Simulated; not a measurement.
# Sr3AgIrO6 (R-3c): from the listed cell to zero pressure, part 2 of 3

Aim: the volume at which the pressure of Sr3AgIrO6 (R-3c) vanishes.

DFT r²SCAN, scalar-relativistic, plane waves, PAW.

**3. Another level, run 2**

input.yaml reads:

```yaml
crystal:
  lattice:
    - [4.8091936433, 2.7765892445, 4.0321204881]
    - [-4.8091936433, 2.7765892445, 4.0321204881]
    - [0.0, -5.553178489, 4.0321204881]
  atoms:
    - { symbol: Sr, position: [0.3942006849, 0.1057993151, 0.75] }
    - { symbol: Sr, position: [0.75, 0.3942006849, 0.1057993151] }
    - { symbol: Sr, position: [0.6057993151, 0.8942006849, 0.25] }
    - { symbol: Sr, position: [0.1057993151, 0.75, 0.3942006849] }
    - { symbol: Sr, position: [0.8942006849, 0.25, 0.6057993151] }
    - { symbol: Sr, position: [0.25, 0.6057993151, 0.8942006849] }
    - { symbol: Ag, position: [0.25, 0.25, 0.25] }
    - { symbol: Ag, position: [0.75, 0.75, 0.75] }
    - { symbol: Ir, position: [0.5, 0.5, 0.5], spin: 2.0 }
    - { symbol: Ir, position: [1.0, 0.0, 1.0], spin: 2.0 }
    - { symbol: O, position: [0.2758779513, 0.9390322114, 0.0746918689] }
    - { symbol: O, position: [0.0746918689, 0.2758779513, 0.9390322114] }
    - { symbol: O, position: [0.9390322114, 0.0746918689, 0.2758779513] }
    - { symbol: O, position: [0.5609677886, 0.2241220487, 0.4253081311] }
    - { symbol: O, position: [0.4253081311, 0.5609677886, 0.2241220487] }
    - { symbol: O, position: [0.2241220487, 0.4253081311, 0.5609677886] }
    - { symbol: O, position: [0.7241220487, 0.0609677886, 0.9253081311] }
    - { symbol: O, position: [0.9253081311, 0.7241220487, 0.0609677886] }
    - { symbol: O, position: [0.0609677886, 0.9253081311, 0.7241220487] }
    - { symbol: O, position: [0.4390322114, 0.7758779513, 0.5746918689] }
    - { symbol: O, position: [0.7758779513, 0.5746918689, 0.4390322114] }
    - { symbol: O, position: [0.5746918689, 0.4390322114, 0.7758779513] }
basis:
  ecutwfc: 500
  ecutrho_ratio: 4
kpoints:
  mp_grid: { grid: [4, 4, 4] }
hamiltonian:
  xc: r2scan
scf:
  occupations: { method: gaussian, width: 0.05 }
output:
  forces: true
  stress: true
  eigenvalues: true
  populations: true
magnetization:
  spin_polarized: true
relax:
  f_tol: 0.02
  max_steps: 40
  cell: { stress_tol: 0.2, fix: [volume] }
```

The run is started by

```sh
> dft run input.yaml --threads 8 --pin off --max-ram 22528MiB --backend cpu --events-out ev --progress --plain --runs-dir out
```

Output:

```text
Warning: RAYON_NUM_THREADS=8 ignored (pool sized by the plan → 8); use --threads N
Engine: dft, x86_64-unknown-linux-gnu
Pseudopotentials: kind: paw
Pseudopotential: Sr, paw, valence charge 10, recommended cutoff 500 eV (meta_gga), Sr.paw
Pseudopotential: Ag, paw, valence charge 19, recommended cutoff 500 eV (meta_gga), Ag.paw
Pseudopotential: Ir, paw, valence charge 17, recommended cutoff 500 eV (meta_gga), Ir.paw
Pseudopotential: O, paw, valence charge 6, recommended cutoff 500 eV (meta_gga), O.paw
Functional definition: r2SCAN
  parameter k0 = 0.174
  parameter k1 = 0.065
  parameter a1 = 4.9479
  exchange = r2scan_x(k0 = k0, k1 = k1, a1 = a1)
  correlation = r2scan_c
Crystal: 22 atoms, lattice volume = 323.049 Å³
Basis set: ecut = 500 eV, 8259 PW (Γ), exchange–correlation on 216×216×216 points (64 copies of the dense FFT grid, shifted against one another)
Bands: 126, of which v1, the nominal top of the filled ones, is band 102 counted from 1 (101 counted from 0)
Symmetry: 12 space group operations
Space group: R-3c (ITA 167), of the structure as read, at distance tolerance 6.9e-5 Å
Magnetic group: BNS 167.103 (UNI 1333), of the structure as read, at distance tolerance 6.9e-5 Å
k-points: 13 of 64
Non-local potential: Sr, projectors of the file, l = 0: 3, l = 1: 2, l = 2: 2
Non-local potential: Ag, projectors of the file, l = 0: 3, l = 1: 2, l = 2: 2, l = 3: 1
Non-local potential: Ir, projectors of the file, l = 0: 3, l = 1: 2, l = 2: 2, l = 3: 1
Non-local potential: O, projectors of the file, l = 0: 2, l = 1: 2, l = 2: 1
PAW form: soft (Blöchl's): semilocal exchange-correlation on the pseudo side does not see the compensation charge
PAW frozen core: Sr, regenerated for the run's functional (the file was generated under x = pbe(κ = 0.804, μ = 0.2195149727645171), c = pbe(β = 0.06672455060314922))
PAW frozen core: Ag, regenerated for the run's functional (the file was generated under x = pbe(κ = 0.804, μ = 0.2195149727645171), c = pbe(β = 0.06672455060314922))
PAW frozen core: Ir, regenerated for the run's functional (the file was generated under x = pbe(κ = 0.804, μ = 0.2195149727645171), c = pbe(β = 0.06672455060314922))
PAW frozen core: O, regenerated for the run's functional (the file was generated under x = pbe(κ = 0.804, μ = 0.2195149727645171), c = pbe(β = 0.06672455060314922))
PAW one-centre angular grid: Sr, 302 points (default); XC on 160 Gauss nodes
PAW one-centre angular grid: Ag, 590 points (default); XC on 160 Gauss nodes
PAW one-centre angular grid: Ir, 590 points (default); XC on 160 Gauss nodes
PAW one-centre angular grid: O, 302 points (default); XC on 160 Gauss nodes
Initial density: superposition of atomic densities (chi_scale 0.1, normalization cell, long waves kept (reshape's long-wave potential 0.03 eV rms))
Starting moments: Σ|m| = 4 μB on 2 of 22 sites
Initial wavefunctions: pseudopotential atomic-orbital guess
Functional: x = r2scan, c = r2scan; τ floored in thin density (d = 2e-4 eV/Å³)
SCF iter   1: F=—  HF=-67282.253039 eV  |F-HF|=—  |Δ(HF+E_count)|=         —  Δρ=5.03e-2 (↑5.03e-2 ↓4.37e-2)  dr2=5.82e1  dr2_τ=6.20e-1  dr2_m=2.77e-1  M=4.000 μB ∫|m|=4.320 μB  β_m=1.00  ethr=3.10e-3  ⟨swp⟩=8.8  Hψ=16275  notcnv=0  defer=68
Mixer restart at iter 1: flushing history
preconditioner: auto → Kerker (q_TF=auto, 2.527 Å⁻¹)  [metal: Δε(μ)=0.023 eV  Ē_g=13.636 eV  σ=0.050 eV  W_gap=0.25  n_scr=80 (ndim 8)  ℏωp=26.1 eV  f_vac=0.000  D(μ)=6.51/eV (n_scr^D=32)]
spin=Collinear: Kerker preconditioning applied to the charge; magnetization (m = ρ↑ − ρ↓) channel mixes plain (no charge-response kernel on spin).
SCF iter   2: F=—  HF=-67279.033685 eV  |F-HF|=—  |Δ(HF+E_count)|=    3.22e0  Δρ=3.18e-2 (↑3.18e-2 ↓3.12e-2)  dr2=2.99e1  dr2_τ=1.02e-1  dr2_m=3.16e-2  M=4.000 μB ∫|m|=4.298 μB  β_m=1.00  ethr=3.10e-3  ⟨swp⟩=3.1  Hψ=6537  notcnv=0  defer=412  κ⁻¹=1.0e0(r=1)
SCF iter   3: F=—  HF=-67272.632243 eV  |F-HF|=—  |Δ(HF+E_count)|=    6.40e0  Δρ=1.43e-2 (↑1.33e-2 ↓1.43e-2)  dr2=4.63e0  dr2_τ=2.07e-2  dr2_m=3.07e-2  M=4.000 μB ∫|m|=4.258 μB  β_m=1.00  ethr=3.10e-3  ⟨swp⟩=4.8  Hψ=7291  notcnv=0  defer=384  κ⁻¹=5.0e-2(r=2)
SCF iter   4: F=—  HF=-67271.920792 eV  |F-HF|=—  |Δ(HF+E_count)|=   7.11e-1  Δρ=1.10e-2 (↑1.02e-2 ↓1.10e-2)  dr2=1.72e0  dr2_τ=1.97e-2  dr2_m=8.64e-3  M=4.000 μB ∫|m|=4.235 μB  β_m=1.00  ethr=2.27e-3  ⟨swp⟩=3.2  Hψ=5196  notcnv=0  defer=424  κ⁻¹=1.4e-2(r=3)
SCF iter   5: F=—  HF=-67272.753398 eV  |F-HF|=—  |Δ(HF+E_count)|=   8.33e-1  Δρ=5.95e-3 (↑5.17e-3 ↓5.95e-3)  dr2=4.88e-1  dr2_τ=4.87e-3  dr2_m=1.22e-2  M=4.000 μB ∫|m|=4.221 μB  β_m=1.00  ethr=8.43e-4  ⟨swp⟩=2.8  Hψ=5924  notcnv=0  defer=424  κ⁻¹=2.3e-3(r=4)
SCF iter   6: F=—  HF=-67272.905419 eV  |F-HF|=—  |Δ(HF+E_count)|=   1.52e-1  Δρ=5.26e-3 (↑3.11e-3 ↓5.26e-3)  dr2=1.84e-1  dr2_τ=2.10e-3  dr2_m=1.03e-2  M=4.000 μB ∫|m|=4.232 μB  β_m=1.00  ethr=2.39e-4  ⟨swp⟩=3.3  Hψ=6471  notcnv=0  defer=393  κ⁻¹=1.2e-3(r=5)
SCF iter   7: F=—  HF=-67273.320860 eV  |F-HF|=—  |Δ(HF+E_count)|=         —  Δρ=1.65e-2 (↑3.09e-3 ↓1.65e-2)  dr2=3.75e-1  dr2_τ=1.70e-2  dr2_m=1.47e-1  M=4.000 μB ∫|m|=4.206 μB  β_m=1.00  ethr=9.01e-5  ⟨swp⟩=2.4  Hψ=6039  notcnv=0  defer=393
Mixer restart at iter 7: flushing history
SCF iter   8: F=—  HF=-67273.027456 eV  |F-HF|=—  |Δ(HF+E_count)|=   2.93e-1  Δρ=1.49e-3 (↑1.01e-3 ↓1.49e-3)  dr2=1.90e-2  dr2_τ=1.05e-3  dr2_m=8.28e-4  M=4.000 μB ∫|m|=4.207 μB  β_m=1.00  ethr=2.45e-5  ⟨swp⟩=2.8  Hψ=6962  notcnv=0  defer=387
SCF iter   9: F=—  HF=-67273.032293 eV  |F-HF|=—  |Δ(HF+E_count)|=   4.84e-3  Δρ=1.11e-3 (↑8.60e-4 ↓1.11e-3)  dr2=1.33e-2  dr2_τ=1.20e-4  dr2_m=1.66e-4  M=4.000 μB ∫|m|=4.208 μB  β_m=1.00  ethr=9.31e-6  ⟨swp⟩=2.0  Hψ=4753  notcnv=0  defer=387  κ⁻¹=1.0e0(r=1)
SCF iter  10: F=—  HF=-67273.034271 eV  |F-HF|=—  |Δ(HF+E_count)|=   1.98e-3  Δρ=6.23e-4 (↑6.21e-4 ↓6.23e-4)  dr2=5.37e-3  dr2_τ=2.87e-5  dr2_m=2.24e-5  M=4.000 μB ∫|m|=4.207 μB  β_m=1.00  ethr=6.53e-6  ⟨swp⟩=2.0  Hψ=5549  notcnv=0  defer=387  κ⁻¹=1.8e-1(r=2)
SCF iter  11: F=—  HF=-67273.034295 eV  |F-HF|=—  |Δ(HF+E_count)|=   2.32e-5  Δρ=3.60e-4 (↑3.60e-4 ↓2.73e-4)  dr2=1.19e-3  dr2_τ=1.74e-5  dr2_m=7.06e-5  M=4.000 μB ∫|m|=4.205 μB  β_m=1.00  ethr=2.63e-6  ⟨swp⟩=2.0  Hψ=5748  notcnv=0  defer=387  κ⁻¹=2.9e-2(r=3)
SCF iter  12: F=—  HF=-67273.034631 eV  |F-HF|=—  |Δ(HF+E_count)|=   3.37e-4  Δρ=2.39e-4 (↑1.65e-4 ↓2.39e-4)  dr2=5.20e-4  dr2_τ=4.52e-6  dr2_m=1.51e-5  M=4.000 μB ∫|m|=4.204 μB  β_m=1.00  ethr=5.85e-7  ⟨swp⟩=2.0  Hψ=5734  notcnv=0  defer=387  κ⁻¹=4.6e-3(r=4)
SCF iter  13: F=—  HF=-67273.034665 eV  |F-HF|=—  |Δ(HF+E_count)|=   3.40e-5  Δρ=1.70e-4 (↑1.33e-4 ↓1.70e-4)  dr2=2.77e-4  dr2_τ=1.39e-6  dr2_m=2.44e-6  M=4.000 μB ∫|m|=4.205 μB  β_m=1.00  ethr=2.55e-7  ⟨swp⟩=2.0  Hψ=4058  notcnv=0  defer=387  κ⁻¹=1.7e-3(r=5)
SCF iter  14: F=—  HF=-67273.034676 eV  |F-HF|=—  |Δ(HF+E_count)|=   1.03e-5  Δρ=5.83e-5 (↑5.83e-5 ↓4.96e-5)  dr2=4.26e-5  dr2_τ=3.86e-7  dr2_m=1.70e-6  M=4.000 μB ∫|m|=4.205 μB  β_m=1.00  ethr=1.36e-7  ⟨swp⟩=2.0  Hψ=5931  notcnv=0  defer=388  κ⁻¹=3.8e-4(r=6)
SCF iter  15: F=—  HF=-67273.034675 eV  |F-HF|=—  |Δ(HF+E_count)|=   1.13e-6  Δρ=4.18e-5 (↑3.39e-5 ↓4.18e-5)  dr2=1.28e-5  dr2_τ=2.45e-7  dr2_m=1.72e-7  M=4.000 μB ∫|m|=4.205 μB  β_m=1.00  ethr=2.09e-8  ⟨swp⟩=2.0  Hψ=5578  notcnv=0  defer=388  κ⁻¹=1.5e-4(r=7)
SCF iter  16: F=—  HF=-67273.034677 eV  |F-HF|=—  |Δ(HF+E_count)|=   2.68e-6  Δρ=2.64e-5 (↑2.60e-5 ↓2.64e-5)  dr2=4.95e-6  dr2_τ=1.16e-7  dr2_m=8.51e-8  M=4.000 μB ∫|m|=4.205 μB  β_m=1.00  ethr=6.25e-9  ⟨swp⟩=2.0  Hψ=5795  notcnv=0  defer=388  κ⁻¹=9.8e-5(r=8)
SCF iter  17: F=—  HF=-67273.034681 eV  |F-HF|=—  |Δ(HF+E_count)|=   4.26e-6  Δρ=1.19e-5 (↑1.01e-5 ↓1.19e-5)  dr2=1.05e-6  dr2_τ=1.44e-8  dr2_m=2.88e-8  M=4.000 μB ∫|m|=4.205 μB  β_m=1.00  ethr=2.43e-9  ⟨swp⟩=2.0  Hψ=5799  notcnv=0  defer=388  κ⁻¹=3.0e-5(r=8)
SCF iter  18: F=—  HF=-67273.034682 eV  |F-HF|=—  |Δ(HF+E_count)|=   2.66e-7  Δρ=5.81e-6 (↑4.53e-6 ↓5.81e-6)  dr2=2.29e-7  dr2_τ=5.19e-9  dr2_m=2.60e-8  M=4.000 μB ∫|m|=4.205 μB  β_m=1.00  ethr=5.13e-10  ⟨swp⟩=2.1  Hψ=5224  notcnv=0  defer=388  κ⁻¹=1.1e-5(r=8)
SCF iter  19: F=—  HF=-67273.034682 eV  |F-HF|=—  |Δ(HF+E_count)|=   1.18e-7  Δρ=3.51e-6 (↑2.62e-6 ↓3.51e-6)  dr2=6.25e-8  dr2_τ=2.38e-9  dr2_m=8.59e-9  M=4.000 μB ∫|m|=4.205 μB  β_m=1.00  ethr=1.12e-10  ⟨swp⟩=2.0  Hψ=5932  notcnv=0  defer=388  κ⁻¹=5.1e-5(r=8)
SCF iter  20: F=-67273.034682 eV  HF=-67273.034682 eV  |F-HF|=3.17e-8  |Δ(HF+E_count)|=   5.92e-8  Δρ=2.42e-6 (↑1.82e-6 ↓2.42e-6)  dr2=6.22e-8  dr2_τ=1.36e-9  dr2_m=7.63e-10  M=4.000 μB ∫|m|=4.205 μB  ethr=3.06e-11  ⟨swp⟩=13.7  Hψ=18473  notcnv=0
SCF 1 converged in 20 iterations: F = -67273.034682 eV  dr2 = 6.22e-8
relax step   1: F+E_penalty+E_count = -67273.03468188 eV  Δ(F+E_penalty+E_count) = +0.000e0 eV  max|allowed force component| = 2.090e-1 eV/Å  Δτ_max = 0.0000 Å  P = -3.258 GPa  Ω = 323.049 Å³  fix = [volume]  reactions: volume -3.258 GPa  (20 SCF iters, dr2 threshold 1.00e-7 eV, accepted)
[... 19 lines left out ...]
relax step   2: F+E_penalty+E_count = -67273.05287697 eV  Δ(F+E_penalty+E_count) = -1.820e-2 eV  max|allowed force component| = 1.675e-2 eV/Å  Δτ_max = 0.0122 Å  P = -2.446 GPa  Ω = 323.049 Å³  energy of the carried Pulay correction = +4.569e-17 eV  fix = [volume]  reactions: volume -2.446 GPa  (11 SCF iters, dr2 threshold 2.20e-6 eV, accepted)
[... 35 lines left out ...]
relax step   4: F+E_penalty+E_count = -67273.05554364 eV  Δ(F+E_penalty+E_count) = +1.078e-5 eV  max|allowed force component| = 7.404e-3 eV/Å  Δτ_max = 0.0000 Å  P = -2.499 GPa  Ω = 323.049 Å³  fix = [volume]  reactions: volume -2.499 GPa  stress off target by 2.60e-2 GPa on what of the cell is left free  SCF on the basis re-selected at this cell (its energy is not comparable with the rows above)  (13 SCF iters)
[... 1 line left out ...]
an SCF from antiferromagnetic starting moments (0.00, 0.00, 0.00, 0.00, 0.00, 0.00, 0.00, 0.00, -2.00, 2.00, 0.00, 0.00, 0.00, 0.00, 0.00, 0.00, 0.00, 0.00, 0.00, 0.00, 0.00, 0.00 Bohr magnetons, atom by atom) was not made, so that it is not known whether that order lies lower: the deck asks for what bars it, or types moments that do (magnetization.spin_polarized, in the input reference, names some of the keys), or the run goes by scf.lower_state_search: light, the default, which as a rule tries one only behind a close that has lost an order of both signs, or on which an open d or half-filled 4f shell of a PAW file has lost a moment that was set nearer to Hund's than to what is left; or, under a Hubbard U, one that names an f shell that the input leaves bare beside given moments, or a larger moment for a shell of low spin that is given one. standard, with a start from the atoms, tries one behind each close (in a relaxation, ahead of its steps or at their end). To set out from that order, type those moments (crystal.atoms[].spin; where shells were raised to Hund's moment, beside crystal.symmetry.detect: false) under scf.lower_state_search: light. The bands of the close that named these starting moments, or of the one ahead of a search that led to it (under cold or Methfessel-Paxton smearing those of the Gaussian ahead of it) read a cost of +5.60 meV for the turn to them, carried on from a small turn (+5.60 by the pairs of d shells alone)
SCF converged after 13 iterations
Stability not checked: this state was not tested for a lower state beside it, because the mixer in use, unlike msr1, does not test its closes by its own steps (another_mixer; see scf.mixing.algorithm and scf.lower_state_search)
Magnetization: 4.0000 μB (104.0000 up, 100.0000 down)
Absolute magnetization: 4.1990 μB (∫|ρ↑−ρ↓|, with the PAW one-centre terms)
Spin contamination: 0.0130 ħ² per cell (⟨S²⟩ above its minimum at these occupations)
Per-site moments (μB) at R_I (Å): [(0.00035075645245457215, 1.0732228710680338), (0.00035075645245458495, 1.0732228710680336), (0.00035075645245469077, 1.0732228710680338), (0.00035075645245430696, 1.0732228710680345), (0.00035075645245415186, 1.073222871068034), (0.0003507564524545155, 1.0732228710680336), (0.0696968725488197, 1.0185231045988332), (0.06969687254881984, 1.0185231045988328), (0.7929747006563, 0.8222128257752951), (0.7929747006562992, 0.8222128257752949), (0.1259829608250586, 0.8222128257752953), (0.12598296082505842, 0.8222128257752959), (0.1259829608250587, 0.8222128257752961), (0.12598296082505828, 0.8222128257752954), (0.1259829608250583, 0.8222128257752956), (0.1259829608250585, 0.8222128257752951), (0.12598296082505833, 0.8222128257752949), (0.12598296082505833, 0.8222128257752952), (0.12598296082505892, 0.8222128257752951), (0.1259829608250582, 0.8222128257752958), (0.1259829608250582, 0.8222128257752956), (0.12598296082505836, 0.822212825775296)]
Free energy (F): -67273.055544 eV
Harris-Foulkes:  -67273.055544 eV  (|F-HF|=9.90e-10)
Internal energy: -67273.045624 eV  (E = F + TS)
E sigma→0 (E₀):  -67273.050584 eV
Entropy (-TS):   -0.009919 eV (-0.451 meV/atom)
Fermi energy:    10.596664 eV
--- Per-component energies (eV) ---
  E_band       = -1702.170729
  E_kinetic    = 5886.376342
  E_local      = -18456.439741  (includes V_loc(G=0)·N_el)
  E_nonlocal   = 2093.985266
  E_hartree    = 7056.285169
  E_xc         = -2732.269141
  E_vxc        = -3528.820514  (∫ρ·V_xc dr)
  E_paw        = -44557.229770  (= ΣΔE_a)
  E_vpaw       = -2026.600794  (= ΣTr[D̂ρ^β])
  E_aug_tail   = 0.012585  (compensation charges beyond the density's cutoff)
  E_vtau       = 216.747992  (kinetic-family band-sum trace: ∫τ·v_τ [+ j·A + Jᵃ·Aᵃ] dr)
  E_ewald      = -16560.854415
  E_core_change = -2.911919  (= ΣΔE_core)
  E_smearing   = -0.009919  (= −TS)
  E_closure    = -0.000000  (closes the sum)
  Σ components = -67273.055544   (vs F -67273.055544, Δ=0.00e0)
--- Forces (eV/Å), atoms counted from 1 ---
  atom   1  Sr    -0.00740424     0.00000000     0.00000000
  atom   2  Sr     0.00370212    -0.00641226    -0.00000000
  atom   3  Sr     0.00740424     0.00000000    -0.00000000
  atom   4  Sr     0.00370212     0.00641226     0.00000000
  atom   5  Sr    -0.00370212    -0.00641226    -0.00000000
  atom   6  Sr    -0.00370212     0.00641226     0.00000000
  atom   7  Ag    -0.00000000     0.00000000     0.00000000
  atom   8  Ag     0.00000000     0.00000000    -0.00000000
  atom   9  Ir     0.00000000     0.00000000    -0.00000000
  atom  10  Ir     0.00000000     0.00000000     0.00000000
  atom  11  O     -0.00048641     0.00194800    -0.00377689
  atom  12  O     -0.00144381    -0.00139524    -0.00377689
  atom  13  O      0.00193022    -0.00055276    -0.00377689
  atom  14  O     -0.00048641    -0.00194800     0.00377689
  atom  15  O      0.00193022     0.00055276     0.00377689
  atom  16  O     -0.00144381     0.00139524     0.00377689
  atom  17  O      0.00048641    -0.00194800     0.00377689
  atom  18  O      0.00144381     0.00139524     0.00377689
  atom  19  O     -0.00193022     0.00055276     0.00377689
  atom  20  O      0.00048641     0.00194800    -0.00377689
  atom  21  O      0.00144381    -0.00139524    -0.00377689
  atom  22  O     -0.00193022    -0.00055276    -0.00377689
  max |Σ_I F_I| component: 1.33e-17 eV/Å
--- Stress (GPa, compression-positive) ---
       -2.512307       0.000000      -0.000000
        0.000000      -2.512307      -0.000000
       -0.000000      -0.000000      -2.473370
  P = ⅓ Tr σ = -2.4993 GPa (-24.993 kbar)
--- Band table (eV; the first three rows and the last of 26) ---
[... 4 lines left out ...]
--- Relaxed structure (3 steps of the walk, 3 accepted, 1 SCFs on fresh bases) ---
  F+E_penalty+E_count = -67273.05554364 eV   max|allowed force component| = 7.404e-3 eV/Å   (the final SCF, on the basis selected at the relaxed cell)
  cell:  # Å, volume = 323.0492 Å³
    - [4.814905959751781, 2.779887251985424, 4.022558895109053]
    - [-4.814905959751781, 2.779887251985424, 4.022558895109053]
    - [-4.388067055876684e-34, -5.559774503970847, 4.022558895109053]
  atoms:
    - { symbol: Sr, position: [0.39455469065975757, 0.10544530934024232, 0.75] }
    - { symbol: Sr, position: [0.75, 0.3945546906597577, 0.10544530934024254] }
    - { symbol: Sr, position: [0.6054453093402422, 0.8945546906597576, 0.25000000000000017] }
    - { symbol: Sr, position: [0.10544530934024238, 0.75, 0.3945546906597576] }
    - { symbol: Sr, position: [0.8945546906597577, 0.24999999999999994, 0.6054453093402424] }
    - { symbol: Sr, position: [0.24999999999999994, 0.6054453093402423, 0.8945546906597578] }
    - { symbol: Ag, position: [0.24999999999999997, 0.24999999999999997, 0.25000000000000006] }
    - { symbol: Ag, position: [0.75, 0.75, 0.7500000000000001] }
    - { symbol: Ir, position: [0.49999999999999994, 0.49999999999999994, 0.5000000000000001] }
    - { symbol: Ir, position: [0.9999999999999999, -1.1102230246251565e-16, 1.0] }
    - { symbol: O, position: [0.2742615235612397, 0.9392165873646768, 0.07402541708093169] }
    - { symbol: O, position: [0.07402541708093158, 0.2742615235612398, 0.939216587364677] }
    - { symbol: O, position: [0.939216587364677, 0.07402541708093174, 0.2742615235612399] }
    - { symbol: O, position: [0.560783412635323, 0.22573847643876016, 0.4259745829190683] }
    - { symbol: O, position: [0.4259745829190683, 0.560783412635323, 0.22573847643876016] }
    - { symbol: O, position: [0.22573847643876016, 0.4259745829190683, 0.560783412635323] }
    - { symbol: O, position: [0.7257384764387602, 0.060783412635323164, 0.9259745829190684] }
    - { symbol: O, position: [0.9259745829190682, 0.72573847643876, 0.060783412635323275] }
    - { symbol: O, position: [0.060783412635323164, 0.9259745829190683, 0.7257384764387603] }
    - { symbol: O, position: [0.43921658736467695, 0.7742615235612398, 0.5740254170809318] }
    - { symbol: O, position: [0.7742615235612398, 0.5740254170809317, 0.43921658736467706] }
    - { symbol: O, position: [0.5740254170809317, 0.4392165873646769, 0.77426152356124] }
--- Löwdin populations: 22 sites ---
  site symbol       q [e]    m [muB]
     0     Sr      8.2943     0.0070
     1     Sr      8.2943     0.0070
     2     Sr      8.2943     0.0070
     3     Sr      8.2943     0.0070
     4     Sr      8.2943     0.0070
     5     Sr      8.2943     0.0070
     6     Ag     18.3967     0.0462
     7     Ag     18.3967     0.0462
     8     Ir     15.4001     1.0311
     9     Ir     15.4001     1.0311
    10      O      7.0541     0.1522
    11      O      7.0541     0.1522
    12      O      7.0541     0.1522
    13      O      7.0541     0.1522
    14      O      7.0541     0.1522
    15      O      7.0541     0.1522
    16      O      7.0541     0.1522
    17      O      7.0541     0.1522
    18      O      7.0541     0.1522
    19      O      7.0541     0.1522
    20      O      7.0541     0.1522
    21      O      7.0541     0.1522
  spilling = 0.009759 (of n_electrons = 204.000000)
```

It took 6 min on 8 threads of Intel Xeon at 2.50GHz (Skylake/Cascade Lake), shared host; peak memory 3.5 GiB.

Relaxation path:

```tsv
step	energy from step 1 (meV/atom)	largest force component (eV/Å)	pressure (GPa)	volume (Å³/atom)
1	0.0	0.209	-3.26	14.684
2	-0.8	0.017	-2.45	14.684
3	-0.9	0.007	-2.50	14.684
4	-0.9	0.007	-2.50	14.684
```

Step 1 is the start. Step 4 repeats the geometry before it on a plane-wave basis chosen anew for the final cell, which leaves the energy as it was. The run keeps the 12 symmetry operations that it found, so it can't reach a distortion that breaks them.

Result: volume 14.684 Å³/atom, pressure -2.50 GPa, metallic, moments in the atoms' spheres Ag 0.07; Ir 0.79; O 0.13 μB.

[end of part 2 of 3]
